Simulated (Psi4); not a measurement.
# CHF3O3S (triflic acid) at HSE06/6-31G(d) (spherical functions)

What is the vertical ionisation energy of CHF3O3S (triflic acid) at HSE06/6-31G* (spherical functions)? 

The calculation is run with Psi4 1.11.

1 further run of the same task is left out (set aside as unsound or not needed). Runs told in other sessions of the task aren't counted.

## (1) Starting point

CHF3O3S has 9 atoms, charge 0, and is taken as a singlet. SMILES: `O=S(=O)(O)C(F)(F)F`. Geometry: relaxed at PBE0-D4/def2-TZVP. This is one conformer, not always the lowest.

Bond lengths: O1–S2 1.422 Å, S2–O3 1.414 Å, S2–O4 1.577 Å, S2–C5 1.848 Å, C5–F6 1.327 Å, C5–F7 1.320 Å, C5–F8 1.319 Å, O4–H9 0.968 Å. Some angles: O1–S2–O3 123.8°, O1–S2–O4 109.3°, O1–S2–C5 106.8°, O3–S2–O4 107.4°, O3–S2–C5 107.2°, O4–S2–C5 99.5°, S2–C5–F6 109.4°, S2–C5–F7 108.8°, S2–C5–F8 110.4°, F6–C5–F7 109.4°.

## (2) Energy and forces at HSE06/6-31G(d) (spherical functions)

Contents of calc.in:

```
memory 2200 MB

molecule {
  O      1.462890    -0.581870     0.985740
  S      0.298500    -0.778940     0.194370
  O      0.144480    -1.837650    -0.729970
  O     -0.972740    -0.777950     1.128120
  C      0.003130     0.796730    -0.725230
  F     -0.076560     1.801740     0.138180
  F      1.014380     1.004120    -1.547510
  F     -1.120920     0.723830    -1.412290
  H     -0.753170    -0.350000     1.968590
  units angstrom
  symmetry c1
  no_reorient
  no_com
}

set basis 6-31G*
set puream true
set e_convergence 1e-09
set d_convergence 1e-08
set scf_type pk
set dft_radial_points 99
set dft_spherical_points 590

e, wfn = gradient('hse06', return_wfn=True)
oeprop(wfn, 'DIPOLE', 'LOWDIN_CHARGES', 'MULLIKEN_CHARGES', title='HSE06')
```

On the command line:

```
psi4 -n 1 calc.in calc.out
```

calc.out:

```text
[...]
  Running in c1 symmetry.
[...]
  Nuclear repulsion =  572.265529984232899
[...]
  Multiplicity = 1
[...]
  Nalpha       = 37
  Nbeta        = 37
[...]
    Number of basis functions: 118
[...]
   @RKS iter   1:  -961.01190923317495    7.44123e-01   8.44034e-03 DIIS/ADIIS
[...]
   @RKS iter  13:  -961.36606346683618   -3.86535e-12   8.56683e-09 DIIS
[...]
  @RKS Final Energy:  -961.36606346683618
   => Energetics <=
    Nuclear Repulsion Energy =            572.2655299842328986
    One-Electron Energy =               -2466.8108604988665320
    Two-Electron Energy =                1001.1734965676844240
    DFT Exchange-Correlation Energy =     -67.9942295198869999
    Empirical Dispersion Energy =           0.0000000000000000
    VV10 Nonlocal Energy =                  0.0000000000000000
    Total Energy =                       -961.3660634668361809
[...]
  -Total Gradient:
     Atom            X                  Y                   Z
    ------   -----------------  -----------------  -----------------
       1       -0.029614272604    -0.005111948802    -0.021293401338
       2        0.006083016050    -0.024119501422     0.012815009649
       3        0.004518972514     0.028568444941     0.024043334717
       4        0.019682650548     0.001496183444    -0.009741220708
       5        0.000237296219     0.001573160311    -0.001371143213
       6        0.000024838969    -0.002070821232    -0.003838192343
       7       -0.004005725664     0.000122576237     0.002530234113
       8        0.003794965939     0.001501494805     0.001914602778
       9       -0.000703979325    -0.001971098584    -0.005058583273
[...]
 Multipole Moments:
 ------------------------------------------------------------------------------------
     Multipole            Electronic (a.u.)      Nuclear  (a.u.)        Total (a.u.)
 ------------------------------------------------------------------------------------
 L = 1.  Multiply by 2.5417464519 to convert [e a0] to [Debye]
 Dipole X            :        -14.6382563           14.1176715           -0.5205848
 Dipole Y            :          4.2485700           -3.4869415            0.7616284
 Dipole Z            :         26.4049637          -25.6933400            0.7116237
 Magnitude           :                                                    1.1651158
[...]
  Mulliken Charges: (a.u.)
   Center  Symbol    Alpha    Beta     Spin     Total
       1     O     4.24610  4.24610  0.00000 -0.49220
       2     S     7.39434  7.39434  0.00000  1.21133
       3     O     4.23013  4.23013  0.00000 -0.46026
       4     O     4.32188  4.32188  0.00000 -0.64376
       5     C     2.65343  2.65343  0.00000  0.69315
       6     F     4.63703  4.63703  0.00000 -0.27405
       7     F     4.62842  4.62842  0.00000 -0.25683
       8     F     4.62783  4.62783  0.00000 -0.25566
       9     H     0.26085  0.26085  0.00000  0.47829
   Total alpha = 37.00000, Total beta = 37.00000, Total charge = -0.00000
[...]
```

It took 56 s on 1 thread of AMD EPYC 9R45 (Zen 5), shared host; peak memory 0.89 GiB.

## (3) The doublet cation, same level

Contents of calc.inp:

```
memory 2200 MB

molecule {
  1 2
  O      1.462890    -0.581870     0.985740
  S      0.298500    -0.778940     0.194370
  O      0.144480    -1.837650    -0.729970
  O     -0.972740    -0.777950     1.128120
  C      0.003130     0.796730    -0.725230
  F     -0.076560     1.801740     0.138180
  F      1.014380     1.004120    -1.547510
  F     -1.120920     0.723830    -1.412290
  H     -0.753170    -0.350000     1.968590
  units angstrom
  symmetry c1
  no_reorient
  no_com
}

set globals {
  basis                6-31G*
  reference            uks
  puream               true
  e_convergence        1e-09
  d_convergence        1e-08
  scf_type             pk
  dft_radial_points    99
  dft_spherical_points 590
  maxiter              100
}

e, wfn = gradient('hse06', return_wfn=True)
oeprop(wfn, 'MAYER_INDICES', 'DIPOLE', 'QUADRUPOLE')
```

On the command line:

```
psi4 -i calc.inp -o calc.out -n 1
```

calc.out:

```text
[...]
  Running in c1 symmetry.
[...]
  Nuclear repulsion =  572.265529984232899
[...]
  Multiplicity = 2
[...]
  Nalpha       = 37
  Nbeta        = 36
[...]
    Number of basis functions: 118
[...]
   @UKS iter   1:  -960.55212113004382    1.20391e+00   8.25506e-03 DIIS/ADIIS
[...]
   @UKS iter  27:  -960.92201525945654   -1.00044e-11   4.77490e-09 DIIS
[...]
   @S^2 Observed:                7.590451921E-01
[...]
  @UKS Final Energy:  -960.92201525945654
   => Energetics <=
    Nuclear Repulsion Energy =            572.2655299842328986
    One-Electron Energy =               -2448.1500655885747619
    Two-Electron Energy =                 982.5836967655491208
    DFT Exchange-Correlation Energy =     -67.6211764206638151
    Empirical Dispersion Energy =           0.0000000000000000
    VV10 Nonlocal Energy =                  0.0000000000000000
    Total Energy =                       -960.9220152594565434
  UHF NO Occupations:
  HONO-2 :   35  A 1.9984162
  HONO-1 :   36  A 1.9976736
[...]
  -Total Gradient:
     Atom            X                  Y                   Z
    ------   -----------------  -----------------  -----------------
       1       -0.041858676004    -0.015386793406    -0.021980848389
       2        0.031238210585     0.019050996106    -0.048730933196
       3        0.004178410823     0.033248976700     0.049423453460
       4       -0.000871467354    -0.002999494071     0.010754662187
       5        0.013260241547    -0.091043710853     0.065239500701
       6       -0.004121652447     0.029700340601    -0.003390201533
       7        0.005919323815     0.016729924680    -0.015898902410
       8       -0.012111386190     0.014881044333    -0.016811802080
       9        0.004394552017    -0.004214271461    -0.018598549046
[...]
 Multipole Moments:
 ------------------------------------------------------------------------------------
     Multipole            Electronic (a.u.)      Nuclear  (a.u.)        Total (a.u.)
 ------------------------------------------------------------------------------------
 L = 1.  Multiply by 2.5417464519 to convert [e a0] to [Debye]
 Dipole X            :        -14.2163544           14.1176715           -0.0986829
 Dipole Y            :          3.4943547           -3.4869415            0.0074131
 Dipole Z            :         26.3972655          -25.6933400            0.7039254
 Magnitude           :                                                    0.7108476
 L = 2.  Multiply by 1.3450342976 to convert [e a0^2] to [Debye ang]
 Quadrupole XX       :       -203.5958011          169.5246127          -34.0711884
 Quadrupole XY       :         19.6362980          -20.3481485           -0.7118505
[...]
```

Wall time 2 min (1 thread of AMD EPYC 9R45 (Zen 5), shared host); peak memory 0.89 GiB.

## (4) Outcome

Level: HSE06/6-31G* (spherical functions).

| quantity | value |
| --- | --- |
| singlet CHF3O3S: total energy | -961.36606 Eh |
| singlet CHF3O3S: dipole moment | 2.96 D |
| singlet CHF3O3S: HOMO energy | -9.31 eV |
| singlet CHF3O3S: LUMO energy | 0.46 eV |
| singlet CHF3O3S: HOMO–LUMO gap | 9.77 eV |
| singlet CHF3O3S: largest force on an atom | 1.934 eV/Å |
| doublet cation: total energy | -960.92202 Eh |
| doublet cation: HOMO energy (highest over α and β) | -16.52 eV |
| doublet cation: LUMO energy (lowest over α and β) | -14.83 eV |
| doublet cation: ⟨S²⟩ | 0.759 |
| doublet cation: largest force on an atom | 5.800 eV/Å |
| vertical ionisation energy (to the doublet cation) | 12.083 eV |

What this shows: Removing an electron at fixed nuclei costs 12.08 eV (279 kcal/mol). The largest force (singlet CHF3O3S) is 1.93 eV/Å: the shape isn't a stationary point for this species at this level. The negative HOMO energy of the first species, 9.31 eV, lies 2.77 eV below that difference.
